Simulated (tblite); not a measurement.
# CH6AlGeO3: the cost of one run

Computed with tblite 0.8.0 and PySCF 2.14.0; each step states its level. No surroundings beyond the atoms listed, unless a continuum is named. Atoms count from 0, parts from 1.

## 1. The system as given

12 atoms, charge 0, multiplicity 2; geometry: distance geometry start.

## 2. Geometry optimisation with GFN2-xTB

Job settings and geometry (Å):

```
{"job": {"kind": "relax", "xc": "GFN2-xTB", "basis": "xTB"}, "charge": 0, "multiplicity": 2}
Ge    -0.987579    -1.025103     0.685243
C      0.498901    -0.781414     1.871935
O     -2.091123     0.506173     0.467580
Al    -1.506673     2.119299    -0.253525
O     -0.112783     2.966598     0.662948
O     -1.480820     2.236427    -2.113954
H     -0.744285    -1.848387    -0.546029
H      0.564778     0.219947     2.175619
H      0.381873    -1.382317     2.709720
H      1.372675    -1.013321     1.364502
H      0.770996     2.621627     0.704740
H     -1.024341     1.614864    -2.716059
```

Method: GFN2-xTB geometry optimisation, gas phase.

Command:

```console
$ OMP_NUM_THREADS=1 python cluster_run.py task.json out
```

One launch serves the whole session: the jobs run in the order shown.

Q: Estimate the wall time of this first job on 1 thread of Arm Neoverse V1, shared host.

About 1.6 s.
